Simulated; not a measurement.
**Ti2Ga: from a guess to a relaxed structure**

The task: take a trial cell of Ti2Ga to zero force and stress.

Method: DFT PBE, scalar-relativistic, plane waves, PAW.

### Step 1. The system as given

It takes space group I4_1/amd (No. 141, tetragonal). Conventional cell: a = 5.895 Å, b = 5.895 Å, c = 6.478 Å, α = 90.00°, β = 90.00°, γ = 90.00°. Ti (site symmetry 2/m) has 6 Ti at 2.64 to 2.95 Å and 2 Ga at 2.84 Å as nearest neighbours. Around Ga (site symmetry -4m2) lie 4 Ti at 2.84 Å.

As a file:

```xyz
6
Lattice="-2.9473 2.9473 3.2389 2.9473 -2.9473 3.2389 2.9473 2.9473 -3.2389" Properties=species:S:1:pos:R:3 pbc="T T T"
Ti    0.0000    1.4736    4.0486
Ti    2.9473    1.4736    0.8097
Ti    1.4736    0.0000    2.4292
Ti    1.4736    2.9473   -0.8097
Ga    0.0000    2.9473    1.6195
Ga    0.0000    0.0000    0.0000
```

The cell is invented: random cell by space group and Wyckoff sites (I4_1/amd, No. 141). Its size is a rough estimate.

### Step 2. Probe: one point on a coarse mesh

File input.yaml:

```yaml
crystal:
  lattice:
    - [-2.94727233, 2.94727233, 3.23891867]
    - [2.94727233, -2.94727233, 3.23891867]
    - [2.94727233, 2.94727233, -3.23891867]
  atoms:
    - { symbol: Ti, position: [0.875, 0.625, 0.25] }
    - { symbol: Ti, position: [0.375, 0.625, 0.75] }
    - { symbol: Ti, position: [0.375, 0.625, 0.25] }
    - { symbol: Ti, position: [0.375, 0.125, 0.75] }
    - { symbol: Ga, position: [0.75, 0.25, 0.5] }
    - { symbol: Ga, position: [0.0, 0.0, 0.0] }
basis:
  ecutwfc: 420
kpoints:
  mp_grid: { grid: [4, 4, 4] }
hamiltonian:
  xc: pbe
scf:
  occupations: { method: gaussian, width: 0.1 }
  lower_state_search: "off"
output:
  forces: true
  stress: true
  eigenvalues: true
```

Run with:

```bash
dft run input.yaml --threads 1 --pin off --max-ram 2560MiB --backend cpu --events-out ev --progress --plain --runs-dir out
```

The program printed, cut to the lines that bear on the results:

```text
[...]
SCF converged after 7 iterations
Free energy (F): -17563.096207 eV
[...]
E sigma→0 (E₀):  -17563.070477 eV
Entropy (-TS):   -0.051458 eV (-8.576 meV/atom)
Fermi energy:    11.200062 eV
[...]
--- Forces (eV/Å), atoms counted from 1 ---
  atom   1  Ti     0.00000000     0.00000000     0.00000000
  atom   2  Ti     0.00000000     0.00000000     0.00000000
  atom   3  Ti     0.00000000    -0.00000000     0.00000000
  atom   4  Ti     0.00000000    -0.00000000     0.00000000
  atom   5  Ga     0.00000000    -0.00000000     0.00000000
  atom   6  Ga     0.00000000    -0.00000000     0.00000000
[...]
--- Stress (GPa, compression-positive) ---
       -6.826890       0.000000      -0.000000
        0.000000      -6.826890       0.000000
        0.000000      -0.000000       3.446872
  P = ⅓ Tr σ = -3.4023 GPa (-34.023 kbar)
--- Band table (eV; the first three rows and the last of 13) ---
[...]
```

It took 4.9 s on 1 thread of Intel Xeon Platinum 8259CL at 2.50GHz (Skylake/Cascade Lake), shared host; peak memory 0.45 GiB.

The probe gives pressure -3.4 GPa, largest force 0.00 eV/Å, gap on this mesh none (metal). A guess like this is first relaxed loosely on the coarse mesh.

### Step 3. Coarse relaxation

Changes to input.yaml since step 2:

```diff
@@ -25 +25,6 @@
   eigenvalues: true
+relax:
+  adjacent_minimum: "off"
+  f_tol: 0.04
+  max_steps: 70
+  cell: { stress_tol: 0.4 }
```

Run with:

```bash
dft run input.yaml --threads 1 --pin off --max-ram 2560MiB --backend cpu --events-out ev --progress --plain --runs-dir out
```

The program printed:

```text
Warning: RAYON_NUM_THREADS=1 ignored (pool sized by the plan → 1); use --threads N
Engine: dft, x86_64-unknown-linux-gnu
Pseudopotentials: kind: paw
Pseudopotential: Ti, paw, valence charge 12, recommended cutoff 420 eV (normal), Ti.paw
Pseudopotential: Ga, paw, valence charge 13, recommended cutoff 420 eV (normal), Ga.paw
Functional definition: PBE
  parameter kappa = 0.804
  parameter beta = 0.06672455060314922
  exchange = pbe_x(kappa = kappa, mu = beta*pi^2/3)
  correlation = pbe_c(beta = beta)
Crystal: 6 atoms, lattice volume = 112.538 Å³
Basis set: ecut = 420 eV, 2203 PW (Γ), exchange–correlation on 72×72×72 points (8 copies of the dense FFT grid, shifted against one another)
Bands: 45, of which v1, the nominal top of the filled ones, is band 37 counted from 1 (36 counted from 0)
Symmetry: 16 space group operations
Space group: I41/amd (ITA 141), of the structure as read, at distance tolerance 4.8e-5 Å
k-points: 13 of 64
Non-local potential: Ti, projectors of the file, l = 0: 3, l = 1: 2, l = 2: 3, l = 3: 1
Non-local potential: Ga, projectors of the file, l = 0: 2, l = 1: 2, l = 2: 3, l = 3: 1
PAW form: soft (Blöchl's): semilocal exchange-correlation on the pseudo side does not see the compensation charge
PAW one-centre angular grid: Ti, 590 points (default); XC on 64 Gauss nodes
PAW one-centre angular grid: Ga, 590 points (default); XC on 64 Gauss nodes
Initial density: superposition of atomic densities (neutral atoms: chi_scale 0, normalization atom), corrected by the library's trained network
Initial wavefunctions: pseudopotential atomic-orbital guess
Functional: x = pbe(κ = 0.804, μ = 0.2195149727645171), c = pbe(β = 0.06672455060314922)
SCF iter   1: F=—  HF=-17563.106382 eV  |F-HF|=—  |Δ(HF+E_count)|=         —  Δρ=7.66e-3  dr2=7.22e-2  ethr=1.77e-3  ⟨swp⟩=5.7  Hψ=2304  notcnv=0
preconditioner: auto → Kerker (q_TF=auto, 2.544 Å⁻¹)  [metal: Δε(μ)=0.034 eV  Ē_g=9.028 eV  σ=0.100 eV  W_gap=0.19  n_scr=26 (ndim 8)  ℏωp=22.7 eV  f_vac=0.000  D(μ)=9.66/eV (n_scr^D=120)]
SCF iter   2: F=—  HF=-17563.097792 eV  |F-HF|=—  |Δ(HF+E_count)|=   8.59e-3  Δρ=3.37e-3  dr2=1.36e-2  ethr=9.75e-5  ⟨swp⟩=1.8  Hψ=777  notcnv=0  defer=5
SCF iter   3: F=—  HF=-17563.096297 eV  |F-HF|=—  |Δ(HF+E_count)|=   1.49e-3  Δρ=9.95e-4  dr2=1.12e-3  ethr=1.84e-5  ⟨swp⟩=2.0  Hψ=668  notcnv=0  defer=5
SCF iter   4: F=—  HF=-17563.096275 eV  |F-HF|=—  |Δ(HF+E_count)|=   2.24e-5  Δρ=3.11e-4  dr2=8.58e-5  ethr=1.51e-6  ⟨swp⟩=2.0  Hψ=843  notcnv=0  defer=5
SCF iter   5: F=—  HF=-17563.096217 eV  |F-HF|=—  |Δ(HF+E_count)|=   5.82e-5  Δρ=1.35e-4  dr2=1.35e-5  ethr=1.16e-7  ⟨swp⟩=2.0  Hψ=747  notcnv=0  defer=5
SCF iter   6: F=—  HF=-17563.096206 eV  |F-HF|=—  |Δ(HF+E_count)|=   1.05e-5  Δρ=4.05e-5  dr2=1.41e-6  ethr=1.83e-8  ⟨swp⟩=2.1  Hψ=710  notcnv=0  defer=5
SCF iter   7: F=-17563.096207 eV  HF=-17563.096207 eV  |F-HF|=1.00e-9  |Δ(HF+E_count)|=   2.59e-7  Δρ=8.47e-6  dr2=7.78e-8  ethr=1.35e-10  ⟨swp⟩=8.4  Hψ=2467  notcnv=0
SCF 1 converged in 7 iterations: F = -17563.096207 eV  dr2 = 7.78e-8
relax step   1: F+E_penalty+E_count = -17563.09620658 eV  Δ(F+E_penalty+E_count) = +0.000e0 eV  max|allowed force component| = 1.735e-17 eV/Å  Δτ_max = 0.0000 Å  P = -3.402 GPa  Ω = 112.538 Å³  (7 SCF iters, dr2 threshold 1.00e-7 eV, accepted)
Crystal: 6 atoms, lattice volume = 105.624 Å³
Basis set: ecut = 420 eV, 2083 PW (Γ), exchange–correlation on 72×72×72 points (8 copies of the dense FFT grid, shifted against one another)
Initial density: handed on by an earlier stage of this run
Initial wavefunctions: those handed on with the density
iter 1 solved again at ethr=2.58e-4 eV; its pass at ethr=3.10e-3 eV (dr2=1.91e-1 eV) is discarded
SCF iter   1: F=—  HF=-17563.605075 eV  |F-HF|=—  |Δ(HF+E_count)|=         —  Δρ=8.57e-3  dr2=1.91e-1  ethr=2.58e-4  ⟨swp⟩=1.3  Hψ=3460  notcnv=0
preconditioner: auto → Kerker (q_TF=auto, 2.571 Å⁻¹)  [metal: Δε(μ)=0.055 eV  Ē_g=9.076 eV  σ=0.100 eV  W_gap=0.30  n_scr=26 (ndim 8)  ℏωp=23.4 eV  f_vac=0.000  D(μ)=10.94/eV (n_scr^D=144)]
SCF iter   2: F=—  HF=-17563.580770 eV  |F-HF|=—  |Δ(HF+E_count)|=   2.43e-2  Δρ=4.91e-3  dr2=5.72e-2  ethr=2.58e-4  ⟨swp⟩=1.5  Hψ=596  notcnv=0
SCF iter   3: F=—  HF=-17563.572778 eV  |F-HF|=—  |Δ(HF+E_count)|=   7.99e-3  Δρ=2.18e-3  dr2=5.76e-3  ethr=7.73e-5  ⟨swp⟩=2.0  Hψ=846  notcnv=0
SCF iter   4: F=—  HF=-17563.568990 eV  |F-HF|=—  |Δ(HF+E_count)|=   3.79e-3  Δρ=6.32e-4  dr2=4.39e-4  ethr=7.78e-6  ⟨swp⟩=2.0  Hψ=907  notcnv=0
SCF iter   5: F=—  HF=-17563.568905 eV  |F-HF|=—  |Δ(HF+E_count)|=   8.51e-5  Δρ=1.79e-4  dr2=3.60e-5  ethr=5.94e-7  ⟨swp⟩=2.0  Hψ=1044  notcnv=0
SCF iter   6: F=—  HF=-17563.568899 eV  |F-HF|=—  |Δ(HF+E_count)|=   5.74e-6  Δρ=3.57e-5  dr2=1.09e-6  ethr=4.87e-8  ⟨swp⟩=2.0  Hψ=946  notcnv=0
SCF iter   7: F=-17563.568899 eV  HF=-17563.568899 eV  |F-HF|=1.18e-8  |Δ(HF+E_count)|=   9.15e-8  Δρ=1.00e-5  dr2=7.69e-8  ethr=8.11e-10  ⟨swp⟩=8.2  Hψ=2877  notcnv=0
SCF 2 converged in 7 iterations: F = -17563.568899 eV  dr2 = 7.69e-8
relax step   2: F+E_penalty+E_count = -17563.56889907 eV  Δ(F+E_penalty+E_count) = -4.727e-1 eV  max|allowed force component| = 9.252e-18 eV/Å  Δτ_max = 0.0000 Å  P = -0.732 GPa  Ω = 105.624 Å³  energy of the carried Pulay correction = +1.144e-3 eV  (7 SCF iters, dr2 threshold 6.00e-7 eV, accepted)
Crystal: 6 atoms, lattice volume = 103.531 Å³
Basis set: ecut = 420 eV, 2035 PW (Γ), exchange–correlation on 72×72×72 points (8 copies of the dense FFT grid, shifted against one another)
iter 1 solved again at ethr=5.45e-5 eV; its pass at ethr=3.10e-3 eV (dr2=4.03e-2 eV) is discarded
SCF iter   1: F=—  HF=-17563.820549 eV  |F-HF|=—  |Δ(HF+E_count)|=         —  Δρ=6.17e-3  dr2=4.06e-2  ethr=5.45e-5  ⟨swp⟩=1.8  Hψ=3668  notcnv=0
preconditioner: auto → Kerker (q_TF=auto, 2.580 Å⁻¹)  [metal: Δε(μ)=0.038 eV  Ē_g=9.289 eV  σ=0.100 eV  W_gap=0.21  n_scr=26 (ndim 8)  ℏωp=23.7 eV  f_vac=0.000  D(μ)=12.87/eV (n_scr^D=172)]
SCF iter   2: F=—  HF=-17563.816078 eV  |F-HF|=—  |Δ(HF+E_count)|=   4.47e-3  Δρ=3.66e-3  dr2=1.49e-2  ethr=5.45e-5  ⟨swp⟩=1.5  Hψ=689  notcnv=0
SCF iter   3: F=—  HF=-17563.814585 eV  |F-HF|=—  |Δ(HF+E_count)|=   1.49e-3  Δρ=9.15e-4  dr2=7.58e-4  ethr=2.01e-5  ⟨swp⟩=2.0  Hψ=867  notcnv=0
SCF iter   4: F=—  HF=-17563.814153 eV  |F-HF|=—  |Δ(HF+E_count)|=   4.32e-4  Δρ=3.81e-4  dr2=1.77e-4  ethr=1.02e-6  ⟨swp⟩=3.0  Hψ=981  notcnv=0
SCF iter   5: F=—  HF=-17563.814113 eV  |F-HF|=—  |Δ(HF+E_count)|=   3.99e-5  Δρ=1.24e-4  dr2=1.72e-5  ethr=2.39e-7  ⟨swp⟩=2.0  Hψ=878  notcnv=0
SCF iter   6: F=-17563.814112 eV  HF=-17563.814112 eV  |F-HF|=2.62e-8  |Δ(HF+E_count)|=   1.58e-6  Δρ=2.49e-5  dr2=5.32e-7  ethr=8.11e-10  ⟨swp⟩=7.6  Hψ=3550  notcnv=0
SCF 3 converged in 6 iterations: F = -17563.814112 eV  dr2 = 5.32e-7
relax step   3: F+E_penalty+E_count = -17563.81411152 eV  Δ(F+E_penalty+E_count) = -2.452e-1 eV  max|allowed force component| = 6.939e-18 eV/Å  Δτ_max = 0.0000 Å  P = -0.488 GPa  Ω = 103.531 Å³  energy of the carried Pulay correction = +1.512e-3 eV  (6 SCF iters, dr2 threshold 6.00e-7 eV, accepted)
[... 12 lines left out ...]
relax step   4: F+E_penalty+E_count = -17563.88537393 eV  Δ(F+E_penalty+E_count) = -7.126e-2 eV  max|allowed force component| = 2.515e-17 eV/Å  Δτ_max = 0.0000 Å  P = +1.627 GPa  Ω = 100.025 Å³  energy of the carried Pulay correction = +2.138e-3 eV  (7 SCF iters, dr2 threshold 6.00e-7 eV, accepted)
[... 12 lines left out ...]
relax step   5: F+E_penalty+E_count = -17563.89510779 eV  Δ(F+E_penalty+E_count) = -9.734e-3 eV  max|allowed force component| = 2.776e-17 eV/Å  Δτ_max = 0.0000 Å  P = -0.142 GPa  Ω = 102.098 Å³  energy of the carried Pulay correction = +1.773e-3 eV  (7 SCF iters, dr2 threshold 6.00e-7 eV, accepted)
[... 10 lines left out ...]
relax step   6: F+E_penalty+E_count = -17563.90300413 eV  Δ(F+E_penalty+E_count) = -7.896e-3 eV  max|allowed force component| = 3.354e-17 eV/Å  Δτ_max = 0.0000 Å  P = +0.099 GPa  Ω = 102.098 Å³  stress off target by 4.11e-1 GPa  SCF on the basis re-selected at this cell (its energy is not comparable with the rows above)  (6 SCF iters)
[... 13 lines left out ...]
relax step   7: F+E_penalty+E_count = -17563.90391177 eV  Δ(F+E_penalty+E_count) = -9.076e-4 eV  max|allowed force component| = 2.197e-17 eV/Å  Δτ_max = 0.0000 Å  P = +0.014 GPa  Ω = 102.196 Å³  energy of the carried Pulay correction = -1.925e-5 eV  (6 SCF iters, dr2 threshold 4.22e-7 eV, accepted)
iter 1 solved again at ethr=5.15e-7 eV; its pass at ethr=3.10e-3 eV (dr2=3.81e-4 eV) is discarded
SCF iter   1: F=—  HF=-17563.903872 eV  |F-HF|=—  |Δ(HF+E_count)|=         —  Δρ=1.64e-4  dr2=5.80e-7  ethr=5.15e-7  ⟨swp⟩=2.8  Hψ=3517  notcnv=0
eigensolver tolerance schedule: the retry pair's looser diagonalisation over-reported the residual by 655.66 of it (diagonalisation noise at 0.12 of the residual, at the tolerance the schedule requests for it); recorded, not acted on — ethr = c·dr2/N_el stays at c = 1.0e-1
preconditioner: auto → Kerker (q_TF=auto, 2.585 Å⁻¹)  [metal: Δε(μ)=0.010 eV  Ē_g=9.401 eV  σ=0.100 eV  W_gap=0.06  n_scr=26 (ndim 8)  ℏωp=23.8 eV  f_vac=0.000  D(μ)=11.77/eV (n_scr^D=168)]
SCF iter   2: F=—  HF=-17563.903934 eV  |F-HF|=—  |Δ(HF+E_count)|=   6.15e-5  Δρ=8.31e-5  dr2=1.52e-7  ethr=7.84e-10  ⟨swp⟩=2.1  Hψ=670  notcnv=0
iter 3 did not close the SCF: its close was put off for the readings that it lacked (scf_convergence_deferred on its scf_iter line)
SCF iter   3: F=-17563.903956 eV  HF=-17563.903956 eV  |F-HF|=1.74e-9  |Δ(HF+E_count)|=   2.27e-5  Δρ=9.64e-7  dr2=6.71e-10  ethr=2.05e-10  ⟨swp⟩=1.0  Hψ=585  notcnv=0
iter 4 did not close the SCF: its close was put off for the readings that it lacked (scf_convergence_deferred on its scf_iter line)
SCF iter   4: F=-17563.903956 eV  HF=-17563.903956 eV  |F-HF|=4.73e-11  |Δ(HF+E_count)|=  3.53e-10  Δρ=5.36e-7  dr2=2.31e-10  ethr=1.00e-12  ⟨swp⟩=2.0  Hψ=879  notcnv=0
iter 5 did not close the SCF: its close was put off for the readings that it lacked (scf_convergence_deferred on its scf_iter line)
SCF iter   5: F=-17563.903956 eV  HF=-17563.903956 eV  |F-HF|=3.64e-12  |Δ(HF+E_count)|=  1.46e-11  Δρ=2.04e-7  dr2=4.24e-11  ethr=1.00e-12  ⟨swp⟩=1.1  Hψ=586  notcnv=0
SCF iter   6: F=-17563.903956 eV  HF=-17563.903956 eV  |F-HF|=3.64e-12  |Δ(HF+E_count)|=  7.28e-12  Δρ=4.57e-8  dr2=2.23e-12  ethr=1.00e-12  ⟨swp⟩=3.0  Hψ=1476  notcnv=0
SCF 8 converged in 6 iterations: F = -17563.903956 eV  dr2 = 2.23e-12
relax step   8: F+E_penalty+E_count = -17563.90395631 eV  Δ(F+E_penalty+E_count) = -4.454e-5 eV  max|allowed force component| = 1.850e-17 eV/Å  Δτ_max = 0.0000 Å  P = +0.013 GPa  Ω = 102.196 Å³  stress off target by 3.28e-2 GPa  SCF on the basis re-selected at this cell (its energy is not comparable with the rows above)  (6 SCF iters)
basis re-selected at this cell: Δ(F+E_penalty+E_count) = -4.454e-5 eV, ΔP = -0.002 GPa vs the last step (what re-selecting the basis moved, of the pressure what is left beyond the Pulay correction that the steps carried, after the strain that the cell walked since its last selection, with what the two solves' SCF thresholds leave and, on support functions, any second-order correction that the steps lacked; it is no measure of the basis error at this ecutwfc). This SCF's stress stands 3.28e-2 GPa from its target on what of the cell is left free (relax.cell.stress_tol is 4.00e-1 GPa) and its largest allowed force component is 1.85e-17 eV/Å (relax.f_tol is 4.00e-2 eV/Å): within both
SCF converged after 6 iterations
Free energy (F): -17563.903956 eV
Harris-Foulkes:  -17563.903956 eV  (|F-HF|=3.64e-12)
Internal energy: -17563.845082 eV  (E = F + TS)
E sigma→0 (E₀):  -17563.874519 eV
Entropy (-TS):   -0.058874 eV (-9.812 meV/atom)
Fermi energy:    12.676279 eV
--- Per-component energies (eV) ---
  E_band       = -636.045110
  E_kinetic    = 1332.716348
  E_local      = -6779.678292  (includes V_loc(G=0)·N_el)
  E_nonlocal   = 887.771560
  E_hartree    = 3021.324067
  E_xc         = -529.308477
  E_vxc        = -605.588204  (∫ρ·V_xc dr)
  E_paw        = -8172.727827  (= ΣΔE_a)
  E_vpaw       = -1513.914976  (= ΣTr[D̂ρ^β])
  E_aug_tail   = 0.000297  (compensation charges beyond the density's cutoff)
  E_ewald      = -7323.942758
  E_smearing   = -0.058874  (= −TS)
  E_closure    = 0.000000  (closes the sum)
  Σ components = -17563.903956   (vs F -17563.903956, Δ=0.00e0)
--- Forces (eV/Å), atoms counted from 1 ---
  atom   1  Ti    -0.00000000     0.00000000     0.00000000
  atom   2  Ti    -0.00000000     0.00000000     0.00000000
  atom   3  Ti    -0.00000000     0.00000000     0.00000000
  atom   4  Ti    -0.00000000    -0.00000000    -0.00000000
  atom   5  Ga     0.00000000    -0.00000000     0.00000000
  atom   6  Ga    -0.00000000    -0.00000000     0.00000000
  max |Σ_I F_I| component: 2.43e-17 eV/Å
--- Stress (GPa, compression-positive) ---
        0.032841      -0.000000       0.000000
       -0.000000       0.032841      -0.000000
        0.000000      -0.000000      -0.027419
  P = ⅓ Tr σ = 0.0128 GPa (0.128 kbar)
--- Band table (eV; the first three rows and the last of 13) ---
  k-point 0: bands = ["-43.8043", "-43.5422", "-43.5413", "-43.5413", "-20.8595", "-20.3155", "-20.3142", "-20.3142", "-20.1465", "-20.1450", "-19.6608", "-19.6599", "-19.6599", "-19.4181", "-19.4160", "-19.4160", "-1.7537", "-1.7535", "-1.7505", "-1.7505", "-1.7503", "-1.6875", "-1.6875", "-1.6810", "-1.6810", "-1.6810", "3.9703", "9.0576", "9.9561", "9.9609", "9.9609", "10.1072", "11.0752", "11.0752", "11.0773", "12.2769", "12.2806", "13.0861", "13.0861", "13.0902", "15.4452", "15.4452", "15.4507", "15.5745", "15.5801"]
  k-point 1: bands = ["-43.7666", "-43.5806", "-43.5422", "-43.5416", "-20.6898", "-20.3160", "-20.2140", "-20.2132", "-20.1398", "-20.0767", "-19.7329", "-19.7260", "-19.7247", "-19.6138", "-19.4619", "-19.4608", "-1.7650", "-1.7547", "-1.7546", "-1.7443", "-1.7253", "-1.7120", "-1.6974", "-1.6773", "-1.6752", "-1.6752", "4.6326", "7.9045", "9.5318", "10.1157", "10.1179", "11.0263", "11.0731", "11.0738", "11.7025", "12.6210", "12.6733", "12.8348", "13.1499", "13.1538", "13.8631", "14.5757", "14.8566", "14.8873", "14.8891"]
  k-point 2: bands = ["-43.6744", "-43.6744", "-43.5421", "-43.5421", "-20.3818", "-20.3818", "-20.0169", "-20.0169", "-20.0099", "-20.0099", "-19.9066", "-19.9066", "-19.8995", "-19.8995", "-19.4920", "-19.4920", "-1.7613", "-1.7613", "-1.7487", "-1.7487", "-1.7212", "-1.7212", "-1.6950", "-1.6950", "-1.6667", "-1.6667", "6.2194", "6.2194", "9.9319", "9.9319", "10.3663", "10.3663", "11.7543", "11.7543", "11.9568", "11.9568", "12.7026", "12.7026", "13.4788", "13.4788", "13.6902", "13.6902", "13.9664", "13.9664", "15.1749"]
  k-point 12: bands = ["-43.6748", "-43.6748", "-43.5417", "-43.5417", "-20.3834", "-20.3834", "-20.0173", "-20.0173", "-20.0106", "-20.0106", "-19.9065", "-19.9065", "-19.8995", "-19.8995", "-19.4892", "-19.4892", "-1.7614", "-1.7614", "-1.7488", "-1.7488", "-1.7211", "-1.7211", "-1.6949", "-1.6949", "-1.6667", "-1.6667", "6.2163", "6.2163", "9.9362", "9.9362", "10.3693", "10.3693", "11.7505", "11.7505", "11.9562", "11.9562", "12.6981", "12.6981", "13.4729", "13.4729", "13.6930", "13.6930", "13.9656", "13.9656", "15.1757"]
--- Relaxed structure (6 steps of the walk, 6 accepted, 2 SCFs on fresh bases) ---
  F+E_penalty+E_count = -17563.90395631 eV   max|allowed force component| = 1.850e-17 eV/Å   (the final SCF, on the basis selected at the relaxed cell)
  cell:  # Å, volume = 102.1965 Å³
    - [-2.622849356643602, 2.622849356643602, 3.713892082519447]
    - [2.622849356643602, -2.622849356643602, 3.713892082519447]
    - [2.622849356643602, 2.622849356643602, -3.713892082519447]
  atoms:
    - { symbol: Ti, position: [0.8749999999999998, 0.6249999999999999, 0.24999999999999997] }
    - { symbol: Ti, position: [0.3749999999999999, 0.625, 0.75] }
    - { symbol: Ti, position: [0.3749999999999999, 0.625, 0.25000000000000006] }
    - { symbol: Ti, position: [0.3749999999999999, 0.12500000000000003, 0.7499999999999999] }
    - { symbol: Ga, position: [0.7499999999999999, 0.25000000000000006, 0.49999999999999994] }
    - { symbol: Ga, position: [1.130195842851324e-34, 6.383977534450643e-35, 9.138255156095549e-35] }
```

Wall time 47 s (1 thread of Intel Xeon Platinum 8259CL at 2.50GHz (Skylake/Cascade Lake), shared host); peak memory 0.47 GiB.

The steps of the relaxation:

| step | energy from step 1 (eV/cell) | largest force component (eV/Å) | pressure (GPa) | volume (Å³) |
| --- | --- | --- | --- | --- |
| 1 | 0.0000 | 0.0000 | -3.40 | 112.54 |
| 2 | -0.4727 | 0.0000 | -0.73 | 105.62 |
| 3 | -0.7179 | 0.0000 | -0.49 | 103.53 |
| 4 | -0.7892 | 0.0000 | 1.63 | 100.03 |
| 5 | -0.7989 | 0.0000 | -0.14 | 102.10 |
| 6 | -0.8068 | 0.0000 | 0.10 | 102.10 |
| 7 | -0.8077 | 0.0000 | 0.01 | 102.20 |
| 8 | -0.8077 | 0.0000 | 0.01 | 102.20 |

Step 1 is the start. Steps 6, 8 each repeat the geometry before them on a plane-wave basis chosen anew, so the energy can jump there without any move.

Lengths and angles in the start's conventional setting:

|  | before | after | change |
| --- | --- | --- | --- |
| a (Å) | 5.895 | 5.246 | -11.0 % |
| b (Å) | 5.895 | 5.246 | -11.0 % |
| c (Å) | 6.478 | 7.428 | +14.7 % |
| volume (Å³/atom) | 18.76 | 17.03 | -9.2 % |
| shortest distance (Å) | 2.639 | 2.623 | -0.6 % |
| space group (0.01 Å) | I4_1/amd | Fd-3m | changed |

The run keeps the 16 symmetry operations of the start, so it could not have lowered the symmetry.

(Part 1 of 2 ends here.)
